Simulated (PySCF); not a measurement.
**C5H12Si2: runs on many settings**

Aim: see how C5H12Si2 (`C#C[C@@H]([SiH3])[C@H](C)[SiH3]`) answers to the choice of functional, basis, grid and SCF options.

Programs: PySCF 2.14.0, with density-fitted response routines of our own. Each step states its level of theory. These are calculated values for one molecule in the gas phase, unless marked as measured. Atoms count from 0, in the outputs and in this text.

## (1) The molecule as given

19 atoms, charge 0, multiplicity 1; geometry from: GFN2-xTB.

Bonds of the start (Å): C0–C1 1.20, C1–C2 1.44, C2–Si3 1.92, C2–C4 1.54, C4–C5 1.53, C4–Si6 1.91, C0–H7 1.05, C2–H8 1.10, Si3–H9 1.46, Si3–H10 1.47, Si3–H11 1.46, C4–H12 1.10, C5–H13 1.09, C5–H14 1.09, C5–H15 1.09, Si6–H16 1.46, Si6–H17 1.47, Si6–H18 1.47.

## (2) Shielding tensors: PBE0/pcSseg-1

What the job is given:

```
{"job": {"kind": "nmr", "xc": "PBE0", "basis": "pcSseg-1"}, "charge": 0, "multiplicity": 1}
C      0.436665     2.795919    -0.970633
C      0.517173     1.623648    -0.737172
C      0.631216     0.225512    -0.393032
Si     2.274752     0.011149     0.580173
C     -0.631127    -0.238807     0.355370
C     -0.468884    -1.656673     0.895015
Si    -2.170399    -0.129047    -0.774995
H      0.354295     3.815980    -1.200844
H      0.715184    -0.343693    -1.327628
H      2.090329     0.499674     1.947565
H      2.667501    -1.400443     0.591529
H      3.310749     0.789407    -0.098639
H     -0.771081     0.432982     1.210307
H     -0.228662    -2.348440     0.089187
H      0.327278    -1.709161     1.637746
H     -1.389986    -1.995139     1.366889
H     -2.348370     1.230654    -1.275349
H     -1.979547    -1.053316    -1.897792
H     -3.346890    -0.540956    -0.005158
```

With the program's defaults for keys left out, this is: GIAO PBE0/pcSseg-1 NMR shielding, non-relativistic, gas phase.

The run is started by

```bash
> OMP_NUM_THREADS=1 python probes_run.py task.json out
```

This one command runs all jobs of the session in turn.

The program printed:

```text
coarse grid: 16120 points
cycle   1  E = -776.0220985292  dE =  4.880e-01  |g| = 4.114e-01  |ddm| = 3.982e+00
cycle   2  E = -776.0244514468  dE = -2.353e-03  |g| = 3.984e-01  |ddm| = 9.748e-01
cycle   3  E = -776.0666674451  dE = -4.222e-02  |g| = 5.157e-02  |ddm| = 4.670e-01
cycle   4  E = -776.0672091918  dE = -5.417e-04  |g| = 2.454e-02  |ddm| = 7.773e-02
cycle   5  E = -776.0673622006  dE = -1.530e-04  |g| = 3.865e-03  |ddm| = 2.848e-02
cycle   6  E = -776.0673640238  dE = -1.823e-06  |g| = 2.861e-03  |ddm| = 5.240e-03
final grid: 144360 points
cycle   7  E = -776.1097544883  dE = -2.842e-05  |g| = 8.185e-03  |ddm| = 4.752e-02
cycle   8  E = -776.1097259029  dE =  2.859e-05  |g| = 1.360e-02  |ddm| = 1.663e-02
cycle   9  E = -776.1097695081  dE = -4.361e-05  |g| = 2.610e-03  |ddm| = 1.056e-02
cycle  10  E = -776.1097712531  dE = -1.745e-06  |g| = 3.267e-04  |ddm| = 2.411e-03
cycle  11  E = -776.1097712770  dE = -2.391e-08  |g| = 1.179e-04  |ddm| = 4.718e-04
cycle  12  E = -776.1097712805  dE = -3.526e-09  |g| = 2.011e-05  |ddm| = 1.367e-04
cycle  13  E = -776.1097712806  dE = -8.663e-11  |g| = 5.067e-06  |ddm| = 2.574e-05
converged SCF energy = -776.1097712806

GIAO shielding tensors (ppm)
atom      isotropic    diamagn.    paramagn.     s11        s22        s33       span
  0 C      108.360     259.605    -151.246     41.586     44.352    239.141    197.555
  1 C       95.170     262.073    -166.902    -11.530      1.188    295.853    307.384
  2 C      167.997     249.672     -81.675    152.982    166.523    184.486     31.504
  3 Si     411.052     879.148    -468.096    371.713    400.939    460.504     88.791
  4 C      163.032     249.290     -86.258    147.117    165.112    176.868     29.751
  5 C      166.778     247.881     -81.103    156.011    161.229    183.095     27.084
  6 Si     411.031     880.277    -469.246    373.693    389.714    469.685     95.992
  7 H       29.995      35.109      -5.113     24.749     25.145     40.092     15.343
  8 H       29.959      30.891      -0.932     27.310     28.316     34.251      6.941
  9 H       27.805      29.148      -1.342     24.720     26.244     32.452      7.732
 10 H       27.420      28.989      -1.569     23.386     26.189     32.685      9.299
 11 H       27.703      28.299      -0.596     24.145     26.008     32.957      8.812
 12 H       30.466      32.668      -2.202     27.548     29.112     34.737      7.189
 13 H       30.928      30.817       0.111     27.811     28.323     36.650      8.839
 14 H       30.278      30.576      -0.298     24.910     29.725     36.199     11.289
 15 H       30.363      29.694       0.670     25.122     28.351     37.616     12.494
 16 H       27.117      29.504      -2.387     22.513     27.237     31.600      9.087
 17 H       28.162      29.514      -1.351     25.176     26.333     32.978      7.801
 18 H       27.961      29.494      -1.533     24.455     25.700     33.729      9.275
```

Wall time 48 s (1 thread of Arm Neoverse N1, shared host); peak memory 0.87 GiB.

Shifts follow as δ = σ(reference) − σ, with reference shieldings (ppm) from runs at the same level and on the same kind of geometry: ¹H TMS 31.72, ¹³C TMS 186.9, ²⁹Si TMS 349.2. The references are single molecules in the gas phase. Atoms listed in one row are averaged.

```csv
atoms,environment,σ (ppm),δ (ppm),δ scaled to CDCl3
C1,alkyne carbon,95.2,91.8,87.6
C0,terminal alkyne carbon,108.4,78.6,74.8
C4,sp3 CH bonded to Si,163.0,23.9,21.4
C5,methyl carbon,166.8,20.1,17.7
C2,propargylic sp3 CH bonded to Si,168.0,18.9,16.6
"H9, H10, H11",hydrogen on a silicon bonded to C,27.64,4.07,–
"H16, H17, H18",hydrogen on a silicon bonded to C,27.75,3.97,–
H8,hydrogen on a propargylic sp3 CH bonded to Si,29.96,1.76,1.76
H7,hydrogen on a terminal alkyne carbon,30.00,1.72,1.73
H12,hydrogen on an sp3 CH bonded to Si,30.47,1.25,1.28
"H13, H14, H15",hydrogen on a methyl carbon,30.52,1.19,1.23
Si6,"silicon bonded to C, 3 H",411.0,-61.9,–
Si3,"silicon bonded to C, 3 H",411.1,-61.9,–
```

The scaled column applies a straight-line fit of computed shieldings to shifts measured in CDCl3 (root-mean-square error 0.16 ppm for H, 1.9 ppm for C).

The run also stored atomic charges by several schemes (e):

```csv
atoms,Mulliken,IAO,Hirshfeld,ESP fit
C0,-0.40,-0.26,-0.12,-0.41
C1,0.29,-0.03,-0.04,-0.08
C2,-0.49,-0.38,-0.09,-0.08
Si3,0.52,0.61,0.32,0.33
C4,-0.53,-0.35,-0.10,0.04
C5,-0.23,-0.41,-0.12,-0.48
Si6,0.52,0.59,0.30,0.27
```

Mayer bond orders: C0–C1 2.50, C1–C2 1.02, C2–Si3 0.84, C2–C4 0.98, C4–C5 1.05, C4–Si6 0.88.

## (3) Ultraviolet spectrum: PBE0/def2-SVPD

The job, as its differences from that of step 2:

```diff
@@ -1,2 +1,2 @@
-{"job": {"kind": "nmr", "xc": "PBE0", "basis": "pcSseg-1"}, "charge": 0, "multiplicity": 1}
+{"job": {"kind": "uv", "xc": "PBE0", "basis": "def2-SVPD", "nstates": 6, "ntriplets": 2}, "charge": 0, "multiplicity": 1}
 C      0.436665     2.795919    -0.970633
```

With the program's defaults for keys left out, this is: TDDFT PBE0/def2-SVPD, vertical, gas phase, core orbitals frozen in the response.

The program printed:

```text
coarse grid: 16120 points
cycle   1  E = -775.6982746608  dE =  4.388e-01  |g| = 3.886e-01  |ddm| = 9.950e+00
cycle   2  E = -775.6997739226  dE = -1.499e-03  |g| = 3.778e-01  |ddm| = 2.321e+00
cycle   3  E = -775.7399035969  dE = -4.013e-02  |g| = 5.001e-02  |ddm| = 1.005e+00
cycle   4  E = -775.7404228434  dE = -5.192e-04  |g| = 2.590e-02  |ddm| = 1.637e-01
cycle   5  E = -775.7405984684  dE = -1.756e-04  |g| = 5.008e-03  |ddm| = 6.495e-02
cycle   6  E = -775.7406010368  dE = -2.568e-06  |g| = 4.117e-03  |ddm| = 1.526e-02
cycle   7  E = -775.7406053118  dE = -4.275e-06  |g| = 3.278e-04  |ddm| = 6.615e-03
final grid: 144360 points
cycle   8  E = -775.8430215977  dE = -3.662e-05  |g| = 6.429e-03  |ddm| = 2.127e-01
cycle   9  E = -775.8430121170  dE =  9.481e-06  |g| = 8.751e-03  |ddm| = 3.322e-02
cycle  10  E = -775.8430323926  dE = -2.028e-05  |g| = 1.911e-03  |ddm| = 1.620e-02
cycle  11  E = -775.8430333101  dE = -9.175e-07  |g| = 3.329e-04  |ddm| = 3.148e-03
cycle  12  E = -775.8430333348  dE = -2.470e-08  |g| = 1.212e-04  |ddm| = 1.008e-03
cycle  13  E = -775.8430333387  dE = -3.879e-09  |g| = 1.676e-05  |ddm| = 3.537e-04
cycle  14  E = -775.8430333388  dE = -8.004e-11  |g| = 4.223e-06  |ddm| = 5.792e-05
converged SCF energy = -775.8430333388

Static polarisability (au): isotropic 112.543, principal 89.312 122.170 126.148

Singlet excitations
state   eV       nm        f      main configurations
  1   6.3713    194.6   0.00205   H->L 0.52, H->L+3 0.25
  2   6.5758    188.5   0.03878   H->L+1 0.43, H->L 0.12, H-1->L+3 0.11
  3   6.6340    186.9   0.00926   H->L 0.24, H-1->L+1 0.24, H->L+1 0.15
  4   6.7503    183.7   0.00246   H-1->L+1 0.33, H->L+3 0.22, H->L 0.09
  5   7.0759    175.2   0.07620   H->L+2 0.64, H->L+1 0.15
  6   7.1350    173.8   0.02603   H-1->L 0.75, H->L+2 0.10

Triplet excitations (Tamm-Dancoff, eV): 5.2795 5.8038
```

Wall time 74 s (1 thread of Arm Neoverse N1, shared host); peak memory 0.99 GiB.

The orbitals next to the gap, with their largest atomic shares:

```csv
orbital,eV,atoms
HOMO−3,-9.45,"Si6 29 %, H18 18 %, H16 16 %"
HOMO−2,-8.45,"C4 24 %, Si6 16 %, C1 16 %"
HOMO−1,-7.86,"C0 40 %, C1 38 %, C2 7 %"
HOMO,-7.30,"C0 27 %, C1 22 %, C2 14 %"
LUMO,0.29,"Si3 17 %, Si6 14 %, C5 7 %"
LUMO+1,0.49,"Si3 24 %, C0 13 %, H10 10 %"
LUMO+2,0.82,"Si6 22 %, Si3 18 %, H18 8 %"
```

With each of the 6 states as a Gaussian band of 0.4 eV half-width at 1/e, the curve within the window shown has maxima at 177 nm (ε 4,700) L/(mol cm). Beyond the last state computed it falls off for lack of states. The curve at chosen wavelengths:

| nm | ε (L/mol/cm) |
| --- | --- |
| 167 | 2006 |
| 169 | 2811 |
| 171 | 3582 |
| 173 | 4195 |
| 175 | 4564 |
| 177 | 4670 |
| 179 | 4554 |
| 180 | 4436 |
| 182 | 4126 |
| 184 | 3769 |
| 186 | 3399 |
| 188 | 3027 |
| 190 | 2652 |
| 192 | 2273 |
| 194 | 1897 |
| 196 | 1535 |
| 198 | 1201 |
| 200 | 908 |
| 202 | 664 |
| 203 | 560 |
| 205 | 389 |
| 207 | 262 |
| 209 | 172 |
| 211 | 109 |
| 213 | 68 |
| 215 | 41 |

Ground-state properties from the same run:

```csv
property,computed
dipole moment (D),0.68
polarisability (Å³),16.68
HOMO–LUMO gap (eV),7.59
−ε(HOMO) (eV),7.30
```

## (4) NMR shieldings: PBE0/def2-SVP

The job, as its differences from that of step 3:

```diff
@@ -1,2 +1,2 @@
-{"job": {"kind": "uv", "xc": "PBE0", "basis": "def2-SVPD", "nstates": 6, "ntriplets": 2}, "charge": 0, "multiplicity": 1}
+{"job": {"kind": "nmr", "xc": "PBE0", "basis": "def2-SVP", "pop": false, "scf": {"conv": 1e-08}}, "charge": 0, "multiplicity": 1}
 C      0.436665     2.795919    -0.970633
```

With the program's defaults for keys left out, this is: GIAO PBE0/def2-SVP NMR shielding, non-relativistic, gas phase.

The program printed:

```text
final grid: 144360 points
cycle   1  E = -775.7909200788  dE =  4.456e-01  |g| = 3.748e-01  |ddm| = 4.326e+00
cycle   2  E = -775.7962374008  dE = -5.317e-03  |g| = 3.473e-01  |ddm| = 9.383e-01
cycle   3  E = -775.8299219985  dE = -3.368e-02  |g| = 5.024e-02  |ddm| = 4.627e-01
cycle   4  E = -775.8304483409  dE = -5.263e-04  |g| = 2.486e-02  |ddm| = 7.991e-02
cycle   5  E = -775.8306025993  dE = -1.543e-04  |g| = 6.098e-03  |ddm| = 2.893e-02
cycle   6  E = -775.8306077803  dE = -5.181e-06  |g| = 4.031e-03  |ddm| = 9.015e-03
cycle   7  E = -775.8306120598  dE = -4.280e-06  |g| = 2.875e-04  |ddm| = 3.778e-03
cycle   8  E = -775.8306120817  dE = -2.192e-08  |g| = 9.311e-05  |ddm| = 4.600e-04
cycle   9  E = -775.8306120840  dE = -2.331e-09  |g| = 2.331e-05  |ddm| = 1.475e-04
converged SCF energy = -775.8306120840

GIAO shielding tensors (ppm)
atom      isotropic    diamagn.    paramagn.     s11        s22        s33       span
  0 C      123.831     263.755    -139.924     63.489     65.556    242.449    178.960
  1 C      112.442     254.438    -141.997     16.659     26.863    293.802    277.143
  2 C      179.111     250.601     -71.490    164.625    177.938    194.771     30.146
  3 Si     473.332     880.175    -406.843    439.525    462.143    518.328     78.803
  4 C      174.601     245.108     -70.507    159.490    176.836    187.477     27.987
  5 C      177.134     245.442     -68.308    167.572    172.491    191.338     23.766
  6 Si     472.704     881.402    -408.698    437.791    453.197    527.124     89.333
  7 H       30.380      36.181      -5.801     25.198     25.590     40.353     15.155
  8 H       30.148      31.595      -1.446     27.440     28.552     34.453      7.014
  9 H       27.882      29.883      -2.001     24.863     26.298     32.486      7.623
 10 H       27.492      29.676      -2.184     23.498     26.245     32.733      9.236
 11 H       27.760      28.572      -0.811     24.233     26.027     33.022      8.789
 12 H       30.650      32.652      -2.002     27.632     29.397     34.920      7.288
 13 H       31.158      31.174      -0.017     28.102     28.618     36.754      8.652
 14 H       30.546      31.036      -0.489     25.293     30.014     36.333     11.040
 15 H       30.631      29.685       0.946     25.421     28.726     37.747     12.327
 16 H       27.215      30.158      -2.943     22.730     27.198     31.717      8.987
 17 H       28.236      30.264      -2.028     25.370     26.346     32.993      7.624
 18 H       27.989      29.870      -1.882     24.546     25.710     33.710      9.164
```

It took 33 s on 1 thread of Arm Neoverse N1, shared host; peak memory 0.78 GiB.

Key values: δ C1 83.7, C0 72.3, C4 21.6, C5 19.0, H9 4.09, H16 3.99 ppm (means over like atoms).

## (5) Shielding tensors: PBE0/cc-pVDZ

The job, as its differences from that of step 4:

```diff
@@ -1,2 +1,2 @@
-{"job": {"kind": "nmr", "xc": "PBE0", "basis": "def2-SVP", "pop": false, "scf": {"conv": 1e-08}}, "charge": 0, "multiplicity": 1}
+{"job": {"kind": "nmr", "xc": "PBE0", "basis": "cc-pVDZ", "pop": true, "scf": {"aux": "def2-universal-jkfit"}, "grid": 3}, "charge": 0, "multiplicity": 1}
 C      0.436665     2.795919    -0.970633
```

Level: GIAO PBE0/cc-pVDZ NMR shielding, non-relativistic, gas phase.

The program printed:

```text
final grid: 226648 points
cycle   1  E = -776.1142918358  dE =  5.494e-01  |g| = 3.753e-01  |ddm| = 8.032e+00
cycle   2  E = -776.1185162207  dE = -4.224e-03  |g| = 3.567e-01  |ddm| = 1.592e+00
cycle   3  E = -776.1544289330  dE = -3.591e-02  |g| = 4.994e-02  |ddm| = 7.547e-01
cycle   4  E = -776.1549662422  dE = -5.373e-04  |g| = 2.394e-02  |ddm| = 1.142e-01
cycle   5  E = -776.1551197253  dE = -1.535e-04  |g| = 3.109e-03  |ddm| = 4.510e-02
cycle   6  E = -776.1551211491  dE = -1.424e-06  |g| = 2.158e-03  |ddm| = 7.275e-03
cycle   7  E = -776.1551223059  dE = -1.157e-06  |g| = 4.211e-04  |ddm| = 3.096e-03
cycle   8  E = -776.1551223528  dE = -4.697e-08  |g| = 9.377e-05  |ddm| = 8.068e-04
cycle   9  E = -776.1551223552  dE = -2.392e-09  |g| = 2.432e-05  |ddm| = 2.068e-04
cycle  10  E = -776.1551223554  dE = -1.692e-10  |g| = 4.503e-06  |ddm| = 5.494e-05
converged SCF energy = -776.1551223554

GIAO shielding tensors (ppm)
atom      isotropic    diamagn.    paramagn.     s11        s22        s33       span
  0 C      126.272     269.646    -143.374     67.053     69.340    242.423    175.370
  1 C      114.050     248.727    -134.677     18.158     29.833    294.158    276.000
  2 C      177.808     248.231     -70.423    162.945    176.395    194.085     31.141
  3 Si     472.672     882.352    -409.680    439.676    464.499    513.841     74.165
  4 C      173.396     241.580     -68.184    158.753    174.703    186.733     27.980
  5 C      178.678     246.323     -67.645    168.524    173.798    193.711     25.188
  6 Si     472.827     883.362    -410.535    439.568    455.668    523.243     83.674
  7 H       30.273      36.061      -5.789     25.180     25.583     40.054     14.874
  8 H       29.803      30.743      -0.940     27.335     28.184     33.891      6.556
  9 H       27.889      30.221      -2.333     24.836     26.236     32.595      7.758
 10 H       27.487      30.008      -2.521     23.392     26.226     32.843      9.451
 11 H       27.764      28.763      -0.999     24.154     26.010     33.128      8.974
 12 H       30.300      31.918      -1.618     27.520     29.083     34.298      6.779
 13 H       30.960      31.093      -0.133     28.032     28.421     36.426      8.394
 14 H       30.391      31.215      -0.824     25.218     29.906     36.049     10.831
 15 H       30.412      29.511       0.901     25.273     28.656     37.306     12.033
 16 H       27.186      30.463      -3.278     22.560     27.210     31.788      9.227
 17 H       28.261      30.522      -2.260     25.320     26.283     33.180      7.860
 18 H       28.006      30.088      -2.082     24.472     25.677     33.869      9.397
```

Wall time 56 s (1 thread of Arm Neoverse N1, shared host); peak memory 0.78 GiB.

In short: δ C1 85.1, C0 72.8, C4 25.7, C2 21.3, H9 4.03, H16 3.93 ppm (means over like atoms).

(Part 1 of 2 ends here.)
